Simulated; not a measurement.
**GaPt3: one candidate of a structure search**

Where does this trial cell of GaPt3 go when cell and atoms are let free?

Program: an electronic-structure code. Level of theory: DFT PBE, scalar-relativistic, plane waves, PAW. These are calculated values, not measurements.

## (1) The structure to begin with

It takes space group P6/mmm (No. 191, hexagonal). Conventional cell: a = 3.946 Å, b = 3.946 Å, c = 5.904 Å, α = 90.00°, β = 90.00°, γ = 120.00°. Ga (site symmetry 6/mmm) has 2 Pt at 2.95 Å as nearest neighbours. Pt (site symmetry 6/mmm) is surrounded by 6 Pt at 2.28 Å. Pt (site symmetry -6m2) is surrounded by 6 Pt at 2.28 Å.

Structure file:

```cif
data_structure
_symmetry_space_group_name_H-M 'P6/mmm'
_symmetry_Int_Tables_number 191
_cell_length_a 3.9457
_cell_length_b 3.9457
_cell_length_c 5.9045
_cell_angle_alpha 90.000
_cell_angle_beta 90.000
_cell_angle_gamma 120.000
_cell_volume 79.61
loop_
_atom_site_label
_atom_site_type_symbol
_atom_site_symmetry_multiplicity
_atom_site_Wyckoff_symbol
_atom_site_fract_x
_atom_site_fract_y
_atom_site_fract_z
_atom_site_occupancy
Ga1 Ga 1 a 0.00000 0.00000 0.00000 1
Pt1 Pt 1 b 0.00000 0.00000 0.50000 1
Pt2 Pt 2 d 0.33333 0.66667 0.50000 1
```

The cell is invented: random cell by space group and Wyckoff sites (P6/mmm, No. 191). The dimensions are guesses.

## (2) A first look at the guess

input.yaml

```yaml
crystal:
  lattice:
    - [3.94572167, 0.0, 0.0]
    - [-1.97286084, 3.41709521, 0.0]
    - [0.0, 0.0, 5.9044759]
  atoms:
    - { symbol: Ga, position: [0.0, 0.0, 0.0] }
    - { symbol: Pt, position: [0.0, 0.0, 0.5] }
    - { symbol: Pt, position: [0.33333333, 0.66666667, 0.5] }
    - { symbol: Pt, position: [0.66666667, 0.33333333, 0.5] }
basis:
  ecutwfc: 420
kpoints:
  mp_grid: { grid: [6, 6, 4] }
hamiltonian:
  xc: pbe
scf:
  occupations: { method: gaussian, width: 0.1 }
  lower_state_search: "off"
output:
  forces: true
  stress: true
  eigenvalues: true
```

The run is started by

```console
$ dft run input.yaml --threads 1 --pin off --max-ram 2560MiB --backend cpu --events-out ev --progress --plain --runs-dir out
```

Log, shortened:

```text
Warning: RAYON_NUM_THREADS=1 ignored (pool sized by the plan → 1); use --threads N
[...]
Pseudopotentials: kind: paw
Pseudopotential: Ga, paw, valence charge 13, recommended cutoff 420 eV (normal), Ga.paw
Pseudopotential: Pt, paw, valence charge 18, recommended cutoff 420 eV (normal), Pt.paw
Functional definition: PBE
[...]
Crystal: 4 atoms, lattice volume = 79.609 Å³
Basis set: ecut = 420 eV, 1567 PW (Γ), exchange–correlation on 54×54×80 points (8 copies of the dense FFT grid, shifted against one another)
Bands: 41, of which v1, the nominal top of the filled ones, is band 34 counted from 1 (33 counted from 0)
Symmetry: 24 space group operations
Space group: P6/mmm (ITA 191), of the structure as read, at distance tolerance 4.3e-5 Å
k-points: 21 of 144
[...]
SCF iter   1: F=—  HF=-41342.147778 eV  |F-HF|=—  |Δ(HF+E_count)|=         —  Δρ=1.61e-2  dr2=4.73e-1  ethr=1.77e-3  ⟨swp⟩=6.0  Hψ=3245  notcnv=0  defer=3
[...]
SCF iter  10: F=-41342.081222 eV  HF=-41342.081222 eV  |F-HF|=4.51e-10  |Δ(HF+E_count)|=   1.27e-8  Δρ=9.82e-7  dr2=7.54e-10  ethr=1.49e-10  ⟨swp⟩=4.0  Hψ=2339  notcnv=0
[...]
SCF converged after 10 iterations
Free energy (F): -41342.081222 eV
[...]
E sigma→0 (E₀):  -41342.067435 eV
Entropy (-TS):   -0.027574 eV (-6.893 meV/atom)
Fermi energy:    15.168915 eV
[...]
--- Forces (eV/Å), atoms counted from 1 ---
  atom   1  Ga     0.00000000     0.00000000     0.00000000
  atom   2  Pt    -0.00000000    -0.00000000     0.00000000
  atom   3  Pt    -0.00000000     0.00000000     0.00000000
  atom   4  Pt     0.00000000    -0.00000000     0.00000000
[...]
--- Stress (GPa, compression-positive) ---
      140.989672       0.000000       0.000000
        0.000000     140.989672       0.000000
        0.000000       0.000000      -4.025555
  P = ⅓ Tr σ = 92.6513 GPa (926.513 kbar)
--- Band table (eV; the first three rows and the last of 21) ---
[...]
```

Run time: 8.8 s. Hardware: 1 thread of Intel Xeon at 2.50GHz (Skylake/Cascade Lake), shared host; peak memory 0.39 GiB.

From the probe: pressure 92.7 GPa, largest force 0.00 eV/Å, gap on this mesh none (metal). A cheap, loose relaxation comes first.

## (3) Coarse relaxation

input.yaml: that of step 2 with these lines changed.

```diff
@@ -23 +23,6 @@
   eigenvalues: true
+relax:
+  adjacent_minimum: "off"
+  f_tol: 0.04
+  max_steps: 70
+  cell: { stress_tol: 0.4 }
```

The run is started by

```console
$ dft run input.yaml --threads 1 --pin off --max-ram 2560MiB --backend cpu --events-out ev --progress --plain --runs-dir out
```

Log:

```text
Warning: RAYON_NUM_THREADS=1 ignored (pool sized by the plan → 1); use --threads N
Engine: dft, x86_64-unknown-linux-gnu
Pseudopotentials: kind: paw
Pseudopotential: Ga, paw, valence charge 13, recommended cutoff 420 eV (normal), Ga.paw
Pseudopotential: Pt, paw, valence charge 18, recommended cutoff 420 eV (normal), Pt.paw
Functional definition: PBE
  parameter kappa = 0.804
  parameter beta = 0.06672455060314922
  exchange = pbe_x(kappa = kappa, mu = beta*pi^2/3)
  correlation = pbe_c(beta = beta)
Crystal: 4 atoms, lattice volume = 79.609 Å³
Basis set: ecut = 420 eV, 1567 PW (Γ), exchange–correlation on 54×54×80 points (8 copies of the dense FFT grid, shifted against one another)
Bands: 41, of which v1, the nominal top of the filled ones, is band 34 counted from 1 (33 counted from 0)
Symmetry: 24 space group operations
Space group: P6/mmm (ITA 191), of the structure as read, at distance tolerance 4.3e-5 Å
k-points: 21 of 144
Non-local potential: Ga, projectors of the file, l = 0: 2, l = 1: 2, l = 2: 3, l = 3: 1
Non-local potential: Pt, projectors of the file, l = 0: 3, l = 1: 2, l = 2: 2, l = 3: 1
PAW form: soft (Blöchl's): semilocal exchange-correlation on the pseudo side does not see the compensation charge
PAW one-centre angular grid: Ga, 590 points (default); XC on 64 Gauss nodes
PAW one-centre angular grid: Pt, 590 points (default); XC on 64 Gauss nodes
Initial density: superposition of atomic densities (neutral atoms: chi_scale 0, normalization atom), corrected by the library's trained network
Initial wavefunctions: pseudopotential atomic-orbital guess
Functional: x = pbe(κ = 0.804, μ = 0.2195149727645171), c = pbe(β = 0.06672455060314922)
SCF iter   1: F=—  HF=-41342.147778 eV  |F-HF|=—  |Δ(HF+E_count)|=         —  Δρ=1.61e-2  dr2=4.73e-1  ethr=1.77e-3  ⟨swp⟩=6.0  Hψ=3243  notcnv=0  defer=3
preconditioner: auto → LDOS  [metal: Δε(μ)=0.100 eV  Ē_g=11.496 eV  σ=0.100 eV  W_gap=0.49  n_scr=22 (ndim 8)  ℏωp=27.3 eV  f_vac=0.126  D(μ)=4.93/eV (n_scr^D=42)  β→1.0]
SCF iter   2: F=—  HF=-41342.091849 eV  |F-HF|=—  |Δ(HF+E_count)|=   5.59e-2  Δρ=7.95e-3  dr2=6.00e-2  ethr=7.06e-4  ⟨swp⟩=2.0  Hψ=1141  notcnv=0  defer=38
SCF iter   3: F=—  HF=-41342.081864 eV  |F-HF|=—  |Δ(HF+E_count)|=   9.99e-3  Δρ=1.97e-3  dr2=2.13e-3  ethr=8.96e-5  ⟨swp⟩=2.1  Hψ=1151  notcnv=0  defer=38
SCF iter   4: F=—  HF=-41342.081309 eV  |F-HF|=—  |Δ(HF+E_count)|=   5.55e-4  Δρ=5.35e-4  dr2=6.43e-4  ethr=3.17e-6  ⟨swp⟩=2.6  Hψ=1482  notcnv=0  defer=38
SCF iter   5: F=—  HF=-41342.081306 eV  |F-HF|=—  |Δ(HF+E_count)|=   3.29e-6  Δρ=3.81e-4  dr2=1.05e-4  ethr=9.59e-7  ⟨swp⟩=2.0  Hψ=1204  notcnv=0  defer=38
SCF iter   6: F=—  HF=-41342.081249 eV  |F-HF|=—  |Δ(HF+E_count)|=   5.72e-5  Δρ=1.41e-4  dr2=3.50e-5  ethr=1.57e-7  ⟨swp⟩=2.0  Hψ=1216  notcnv=0  defer=38
SCF iter   7: F=—  HF=-41342.081223 eV  |F-HF|=—  |Δ(HF+E_count)|=   2.57e-5  Δρ=6.03e-5  dr2=7.45e-6  ethr=5.23e-8  ⟨swp⟩=1.8  Hψ=888  notcnv=0  defer=37
SCF iter   8: F=—  HF=-41342.081222 eV  |F-HF|=—  |Δ(HF+E_count)|=   1.10e-6  Δρ=1.78e-5  dr2=4.59e-7  ethr=1.11e-8  ⟨swp⟩=1.7  Hψ=845  notcnv=0  defer=37
SCF iter   9: F=—  HF=-41342.081222 eV  |F-HF|=—  |Δ(HF+E_count)|=   4.79e-8  Δρ=5.95e-6  dr2=1.27e-7  ethr=1.49e-10  ⟨swp⟩=10.2  Hψ=3318  notcnv=0
SCF iter  10: F=-41342.081222 eV  HF=-41342.081222 eV  |F-HF|=4.51e-10  |Δ(HF+E_count)|=   1.26e-8  Δρ=9.81e-7  dr2=7.50e-10  ethr=1.49e-10  ⟨swp⟩=4.0  Hψ=2337  notcnv=0
SCF 1 converged in 10 iterations: F = -41342.081222 eV  dr2 = 7.50e-10
relax step   1: F+E_penalty+E_count = -41342.08122183 eV  Δ(F+E_penalty+E_count) = +0.000e0 eV  max|allowed force component| = 1.850e-17 eV/Å  Δτ_max = 0.0000 Å  P = +92.651 GPa  Ω = 79.609 Å³  (10 SCF iters, dr2 threshold 1.00e-7 eV, accepted)
Crystal: 4 atoms, lattice volume = 87.381 Å³
Basis set: ecut = 420 eV, 1663 PW (Γ), exchange–correlation on 54×54×80 points (8 copies of the dense FFT grid, shifted against one another)
Initial density: handed on by an earlier stage of this run
Initial wavefunctions: those handed on with the density
iter 1 solved again at ethr=3.64e-4 eV; its pass at ethr=3.10e-3 eV (dr2=2.44e-1 eV) is discarded
SCF iter   1: F=—  HF=-41347.283756 eV  |F-HF|=—  |Δ(HF+E_count)|=         —  Δρ=9.74e-3  dr2=2.44e-1  ethr=3.64e-4  ⟨swp⟩=1.4  Hψ=4576  notcnv=0
preconditioner: auto → LDOS  [metal: Δε(μ)=0.068 eV  Ē_g=10.678 eV  σ=0.100 eV  W_gap=0.36  n_scr=22 (ndim 8)  ℏωp=26.0 eV  f_vac=0.147  D(μ)=4.61/eV (n_scr^D=40)  β→1.0]
SCF iter   2: F=—  HF=-41347.230294 eV  |F-HF|=—  |Δ(HF+E_count)|=   5.35e-2  Δρ=3.80e-3  dr2=4.06e-2  ethr=3.64e-4  ⟨swp⟩=3.5  Hψ=1636  notcnv=0
SCF iter   3: F=—  HF=-41347.221331 eV  |F-HF|=—  |Δ(HF+E_count)|=   8.96e-3  Δρ=1.32e-3  dr2=1.36e-3  ethr=6.07e-5  ⟨swp⟩=2.0  Hψ=1519  notcnv=0  defer=20
SCF iter   4: F=—  HF=-41347.220420 eV  |F-HF|=—  |Δ(HF+E_count)|=   9.12e-4  Δρ=2.83e-4  dr2=9.28e-5  ethr=2.03e-6  ⟨swp⟩=2.8  Hψ=1359  notcnv=0  defer=20
SCF iter   5: F=—  HF=-41347.220427 eV  |F-HF|=—  |Δ(HF+E_count)|=   7.50e-6  Δρ=9.99e-5  dr2=1.00e-5  ethr=1.38e-7  ⟨swp⟩=2.0  Hψ=1340  notcnv=0  defer=20
SCF iter   6: F=—  HF=-41347.220429 eV  |F-HF|=—  |Δ(HF+E_count)|=   2.05e-6  Δρ=3.60e-5  dr2=1.55e-6  ethr=1.50e-8  ⟨swp⟩=2.0  Hψ=1271  notcnv=0  defer=20
SCF iter   7: F=-41347.220429 eV  HF=-41347.220429 eV  |F-HF|=2.49e-7  |Δ(HF+E_count)|=   2.61e-9  Δρ=1.32e-5  dr2=2.94e-7  ethr=5.97e-10  ⟨swp⟩=8.9  Hψ=3743  notcnv=0
SCF 2 converged in 7 iterations: F = -41347.220429 eV  dr2 = 2.94e-7
relax step   2: F+E_penalty+E_count = -41347.22042915 eV  Δ(F+E_penalty+E_count) = -5.139e0 eV  max|allowed force component| = 1.099e-17 eV/Å  Δτ_max = 0.0000 Å  P = +45.646 GPa  Ω = 87.381 Å³  energy of the carried Pulay correction = -4.603e-3 eV  (7 SCF iters, dr2 threshold 4.00e-7 eV, accepted)
Crystal: 4 atoms, lattice volume = 92.852 Å³
Basis set: ecut = 420 eV, 1813 PW (Γ), exchange–correlation on 54×54×80 points (8 copies of the dense FFT grid, shifted against one another)
iter 1 solved again at ethr=4.85e-5 eV; its pass at ethr=3.10e-3 eV (dr2=3.25e-2 eV) is discarded
SCF iter   1: F=—  HF=-41349.881199 eV  |F-HF|=—  |Δ(HF+E_count)|=         —  Δρ=7.79e-3  dr2=3.16e-2  ethr=4.85e-5  ⟨swp⟩=2.0  Hψ=5090  notcnv=0
preconditioner: auto → LDOS  [metal: Δε(μ)=0.073 eV  Ē_g=10.070 eV  σ=0.100 eV  W_gap=0.38  n_scr=22 (ndim 8)  ℏωp=25.3 eV  f_vac=0.169  D(μ)=5.27/eV (n_scr^D=52)  β→1.0]
SCF iter   2: F=—  HF=-41349.878792 eV  |F-HF|=—  |Δ(HF+E_count)|=   2.41e-3  Δρ=3.10e-3  dr2=5.48e-3  ethr=4.72e-5  ⟨swp⟩=2.5  Hψ=1689  notcnv=0
SCF iter   3: F=—  HF=-41349.877142 eV  |F-HF|=—  |Δ(HF+E_count)|=   1.65e-3  Δρ=1.03e-3  dr2=7.68e-4  ethr=8.18e-6  ⟨swp⟩=3.0  Hψ=1613  notcnv=0
SCF iter   4: F=—  HF=-41349.876612 eV  |F-HF|=—  |Δ(HF+E_count)|=   5.30e-4  Δρ=3.56e-4  dr2=8.45e-5  ethr=1.15e-6  ⟨swp⟩=3.0  Hψ=1397  notcnv=0
SCF iter   5: F=—  HF=-41349.876553 eV  |F-HF|=—  |Δ(HF+E_count)|=   5.91e-5  Δρ=6.52e-5  dr2=3.94e-6  ethr=1.26e-7  ⟨swp⟩=2.0  Hψ=1493  notcnv=0
SCF iter   6: F=-41349.876554 eV  HF=-41349.876554 eV  |F-HF|=2.61e-8  |Δ(HF+E_count)|=   2.56e-7  Δρ=2.19e-5  dr2=3.07e-7  ethr=5.97e-10  ⟨swp⟩=5.3  Hψ=4796  notcnv=0
SCF 3 converged in 6 iterations: F = -41349.876554 eV  dr2 = 3.07e-7
relax step   3: F+E_penalty+E_count = -41349.87655357 eV  Δ(F+E_penalty+E_count) = -2.656e0 eV  max|allowed force component| = 1.099e-17 eV/Å  Δτ_max = 0.0000 Å  P = +17.535 GPa  Ω = 92.852 Å³  energy of the carried Pulay correction = -8.090e-3 eV  (6 SCF iters, dr2 threshold 4.00e-7 eV, accepted)
[... from here on, the SCF cycles and remarks between the steps are left out ...]
relax step   4: F+E_penalty+E_count = -41350.87379265 eV  Δ(F+E_penalty+E_count) = -9.972e-1 eV  max|allowed force component| = 4.626e-18 eV/Å  Δτ_max = 0.0000 Å  P = +5.553 GPa  Ω = 93.231 Å³  energy of the carried Pulay correction = -9.096e-3 eV  (8 SCF iters, dr2 threshold 4.00e-7 eV, accepted)
relax step   5: F+E_penalty+E_count = -41351.45751938 eV  Δ(F+E_penalty+E_count) = -5.837e-1 eV  max|allowed force component| = 4.915e-18 eV/Å  Δτ_max = 0.0000 Å  P = +0.909 GPa  Ω = 91.154 Å³  energy of the carried Pulay correction = -8.784e-3 eV  (8 SCF iters, dr2 threshold 4.00e-7 eV, accepted)
relax step   6: F+E_penalty+E_count = -41351.69080692 eV  Δ(F+E_penalty+E_count) = -2.333e-1 eV  max|allowed force component| = 1.041e-17 eV/Å  Δτ_max = 0.0000 Å  P = +0.873 GPa  Ω = 87.792 Å³  energy of the carried Pulay correction = -7.708e-3 eV  (8 SCF iters, dr2 threshold 4.00e-7 eV, accepted)
relax step   7: F+E_penalty+E_count = -41351.69258503 eV  Δ(F+E_penalty+E_count) = -1.778e-3 eV  max|allowed force component| = 5.493e-18 eV/Å  Δτ_max = 0.0000 Å  P = -0.644 GPa  Ω = 88.455 Å³  energy of the carried Pulay correction = -8.111e-3 eV  (6 SCF iters, dr2 threshold 4.00e-7 eV, accepted)
relax step   8: F+E_penalty+E_count = -41351.69358332 eV  Δ(F+E_penalty+E_count) = -9.983e-4 eV  max|allowed force component| = 1.272e-17 eV/Å  Δτ_max = 0.0000 Å  P = +0.010 GPa  Ω = 88.078 Å³  energy of the carried Pulay correction = -7.911e-3 eV  (4 SCF iters, dr2 threshold 4.00e-7 eV, accepted)
relax step   9: F+E_penalty+E_count = -41351.75100866 eV  Δ(F+E_penalty+E_count) = -5.743e-2 eV  max|allowed force component| = 1.503e-17 eV/Å  Δτ_max = 0.0000 Å  P = +1.265 GPa  Ω = 88.078 Å³  stress off target by 1.86e0 GPa  SCF on the basis re-selected at this cell (its energy is not comparable with the rows above)  (9 SCF iters)
relax step  10: F+E_penalty+E_count = -41351.75483236 eV  Δ(F+E_penalty+E_count) = -3.824e-3 eV  max|allowed force component| = 2.891e-18 eV/Å  Δτ_max = 0.0000 Å  P = +0.162 GPa  Ω = 88.717 Å³  energy of the carried Pulay correction = -2.837e-4 eV  (6 SCF iters, dr2 threshold 4.00e-7 eV, accepted)
iter 1 solved again at ethr=9.88e-8 eV; its pass at ethr=3.10e-3 eV (dr2=6.62e-5 eV) is discarded
SCF iter   1: F=—  HF=-41351.754619 eV  |F-HF|=—  |Δ(HF+E_count)|=         —  Δρ=1.75e-4  dr2=7.72e-7  ethr=9.88e-8  ⟨swp⟩=3.6  Hψ=5340  notcnv=0
preconditioner: auto → LDOS  [metal: Δε(μ)=0.004 eV  Ē_g=10.127 eV  σ=0.100 eV  W_gap=0.03  n_scr=22 (ndim 8)  ℏωp=25.9 eV  f_vac=0.132  D(μ)=6.13/eV (n_scr^D=70)  β→1.0]
SCF iter   2: F=—  HF=-41351.755114 eV  |F-HF|=—  |Δ(HF+E_count)|=   4.95e-4  Δρ=6.88e-6  dr2=7.67e-8  ethr=1.15e-9  ⟨swp⟩=2.4  Hψ=1545  notcnv=0
SCF iter   3: F=—  HF=-41351.755113 eV  |F-HF|=—  |Δ(HF+E_count)|=   1.35e-9  Δρ=4.57e-6  dr2=2.36e-8  ethr=1.14e-10  ⟨swp⟩=2.0  Hψ=1277  notcnv=0
SCF iter   4: F=—  HF=-41351.755113 eV  |F-HF|=—  |Δ(HF+E_count)|=   1.16e-8  Δρ=2.19e-6  dr2=6.29e-9  ethr=3.52e-11  ⟨swp⟩=2.0  Hψ=1143  notcnv=0
SCF iter   5: F=-41351.755113 eV  HF=-41351.755113 eV  |F-HF|=1.52e-8  |Δ(HF+E_count)|=   1.44e-8  Δρ=1.55e-6  dr2=2.41e-9  ethr=3.82e-12  ⟨swp⟩=4.0  Hψ=2770  notcnv=0
SCF 11 converged in 5 iterations: F = -41351.755113 eV  dr2 = 2.41e-9
relax step  11: F+E_penalty+E_count = -41351.75511349 eV  Δ(F+E_penalty+E_count) = -2.811e-4 eV  max|allowed force component| = 2.313e-18 eV/Å  Δτ_max = 0.0000 Å  P = +0.156 GPa  Ω = 88.717 Å³  stress off target by 2.40e-1 GPa  SCF on the basis re-selected at this cell (its energy is not comparable with the rows above)  (5 SCF iters)
basis re-selected at this cell: Δ(F+E_penalty+E_count) = -2.811e-4 eV, ΔP = -0.006 GPa vs the last step (what re-selecting the basis moved, of the pressure what is left beyond the Pulay correction that the steps carried, after the strain that the cell walked since its last selection, with what the two solves' SCF thresholds leave and, on support functions, any second-order correction that the steps lacked; it is no measure of the basis error at this ecutwfc). This SCF's stress stands 2.40e-1 GPa from its target on what of the cell is left free (relax.cell.stress_tol is 4.00e-1 GPa) and its largest allowed force component is 2.31e-18 eV/Å (relax.f_tol is 4.00e-2 eV/Å): within both
SCF converged after 5 iterations
Free energy (F): -41351.755113 eV
Harris-Foulkes:  -41351.755113 eV  (|F-HF|=1.52e-8)
Internal energy: -41351.724483 eV  (E = F + TS)
E sigma→0 (E₀):  -41351.739798 eV
Entropy (-TS):   -0.030631 eV (-7.658 meV/atom)
Fermi energy:    12.058975 eV
--- Per-component energies (eV) ---
  E_band       = -953.479914
  E_kinetic    = 2025.261644
  E_local      = -9729.118956  (includes V_loc(G=0)·N_el)
  E_nonlocal   = 1020.462090
  E_hartree    = 3983.318786
  E_xc         = -853.256684
  E_vxc        = -964.278919  (∫ρ·V_xc dr)
  E_paw        = -30347.628024  (= ΣΔE_a)
  E_vpaw       = -1272.443966  (= ΣTr[D̂ρ^β])
  E_aug_tail   = 0.000474  (compensation charges beyond the density's cutoff)
  E_ewald      = -7450.763814
  E_smearing   = -0.030631  (= −TS)
  E_closure    = 0.000000  (closes the sum)
  Σ components = -41351.755113   (vs F -41351.755113, Δ=0.00e0)
--- Forces (eV/Å), atoms counted from 1 ---
  atom   1  Ga    -0.00000000     0.00000000     0.00000000
  atom   2  Pt     0.00000000    -0.00000000     0.00000000
  atom   3  Pt     0.00000000     0.00000000     0.00000000
  atom   4  Pt    -0.00000000     0.00000000     0.00000000
  max |Σ_I F_I| component: 5.78e-19 eV/Å
--- Stress (GPa, compression-positive) ---
        0.240343       0.000000       0.000000
        0.000000       0.240343       0.000000
        0.000000       0.000000      -0.014128
  P = ⅓ Tr σ = 0.1555 GPa (1.555 kbar)
--- Band table (eV; the first three rows and the last of 21) ---
  k-point 0: bands = ["-86.3116", "-85.4452", "-85.4142", "-40.5857", "-40.5857", "-40.5125", "-40.0379", "-40.0379", "-39.7270", "-39.7270", "-39.1667", "-39.1110", "-2.4323", "-2.3641", "-2.3641", "-2.3022", "-2.3022", "3.7580", "5.9747", "8.7000", "8.7000", "8.7751", "8.7751", "8.8957", "8.8957", "9.2273", "9.2273", "9.5853", "9.5853", "10.4187", "11.4175", "11.9743", "12.1473", "12.1473", "14.0465", "15.6750", "15.6750", "17.7950", "18.4586", "19.6245", "19.6245"]
  k-point 1: bands = ["-86.3116", "-85.4452", "-85.4142", "-40.5857", "-40.5857", "-40.5132", "-40.0379", "-40.0379", "-39.7270", "-39.7270", "-39.1668", "-39.1111", "-2.3756", "-2.3641", "-2.3641", "-2.2944", "-2.2944", "4.0377", "6.1172", "8.5831", "8.5831", "8.7071", "8.7071", "8.9658", "8.9658", "9.2294", "9.2294", "9.4750", "9.5487", "9.5487", "10.6635", "11.5063", "12.1399", "12.1399", "15.9986", "16.2787", "16.2787", "18.5375", "18.6696", "18.8309", "20.1506"]
  k-point 2: bands = ["-86.3116", "-85.4452", "-85.4142", "-40.5857", "-40.5857", "-40.5139", "-40.0379", "-40.0379", "-39.7270", "-39.7270", "-39.1668", "-39.1111", "-2.3640", "-2.3640", "-2.3186", "-2.2865", "-2.2865", "4.3710", "6.6775", "7.6127", "8.4442", "8.4442", "8.7147", "8.7147", "8.9904", "8.9904", "9.2321", "9.2321", "9.5116", "9.5116", "10.7858", "11.5990", "12.1326", "12.1326", "16.4248", "17.1104", "17.1104", "17.6888", "19.0708", "20.5064", "20.5064"]
  k-point 20: bands = ["-86.3111", "-85.4300", "-85.4300", "-40.5810", "-40.5810", "-40.5128", "-40.0669", "-39.8658", "-39.8658", "-39.7417", "-39.1396", "-39.1396", "-2.3615", "-2.3615", "-2.3168", "-2.2885", "-2.2885", "6.2702", "6.3348", "6.3348", "6.9341", "7.7888", "7.9524", "7.9524", "10.0738", "10.4367", "10.5470", "10.5470", "11.1387", "11.1387", "11.3401", "11.3401", "11.8201", "12.0064", "12.0064", "12.2299", "14.3614", "14.3614", "20.4304", "20.4304", "22.9948"]
--- Relaxed structure (9 steps of the walk, 9 accepted, 2 SCFs on fresh bases) ---
  F+E_penalty+E_count = -41351.75511349 eV   max|allowed force component| = 2.313e-18 eV/Å   (the final SCF, on the basis selected at the relaxed cell)
  cell:  # Å, volume = 88.7174 Å³
    - [4.6017856803197095, 3.3667379409594222e-9, 0.0]
    - [-2.3008928430755358, 3.985263300244956, 0.0]
    - [0.0, 0.0, 4.8375500615176055]
  atoms:
    - { symbol: Ga, position: [2.1652564397026812e-36, 3.1244734832131166e-34, 0.0] }
    - { symbol: Pt, position: [5.982161976821489e-35, -6.593868295560865e-35, 0.5] }
    - { symbol: Pt, position: [0.33333333333333337, 0.6666666666666665, 0.5] }
    - { symbol: Pt, position: [0.6666666666666667, 0.33333333333333326, 0.5] }
```

Run time: 1.7 min. Hardware: 1 thread of Intel Xeon at 2.50GHz (Skylake/Cascade Lake), shared host; peak memory 0.42 GiB.

The steps of the relaxation:

| step | E - E(step 1) (eV/cell) | largest force component (eV/Å) | pressure (GPa) | volume (Å³) |
| --- | --- | --- | --- | --- |
| 1 | 0.0000 | 0.0000 | 92.65 | 79.61 |
| 2 | -5.1392 | 0.0000 | 45.65 | 87.38 |
| 3 | -7.7953 | 0.0000 | 17.53 | 92.85 |
| 4 | -8.7926 | 0.0000 | 5.55 | 93.23 |
| 5 | -9.3763 | 0.0000 | 0.91 | 91.15 |
| 6 | -9.6096 | 0.0000 | 0.87 | 87.79 |
| 7 | -9.6114 | 0.0000 | -0.64 | 88.45 |
| 8 | -9.6124 | 0.0000 | 0.01 | 88.08 |
| 9 | -9.6698 | 0.0000 | 1.27 | 88.08 |
| 10 | -9.6736 | 0.0000 | 0.16 | 88.72 |
| 11 | -9.6739 | 0.0000 | 0.16 | 88.72 |

Step 1 is the start. Steps 9, 11 each repeat the geometry before them on a plane-wave basis chosen anew, so the energy can jump there without any move.

|  | before | after | change |
| --- | --- | --- | --- |
| a (Å) | 3.946 | 4.602 | +16.6 % |
| b (Å) | 3.946 | 4.602 | +16.6 % |
| c (Å) | 5.904 | 4.838 | -18.1 % |
| volume (Å³/atom) | 19.90 | 22.18 | +11.4 % |
| shortest distance (Å) | 2.278 | 2.419 | +6.2 % |
| space group (0.01 Å) | P6/mmm | P6/mmm | same |

The run keeps the 24 symmetry operations of the start, so it could not have lowered the symmetry.

(Part 1 of 2 ends here.)
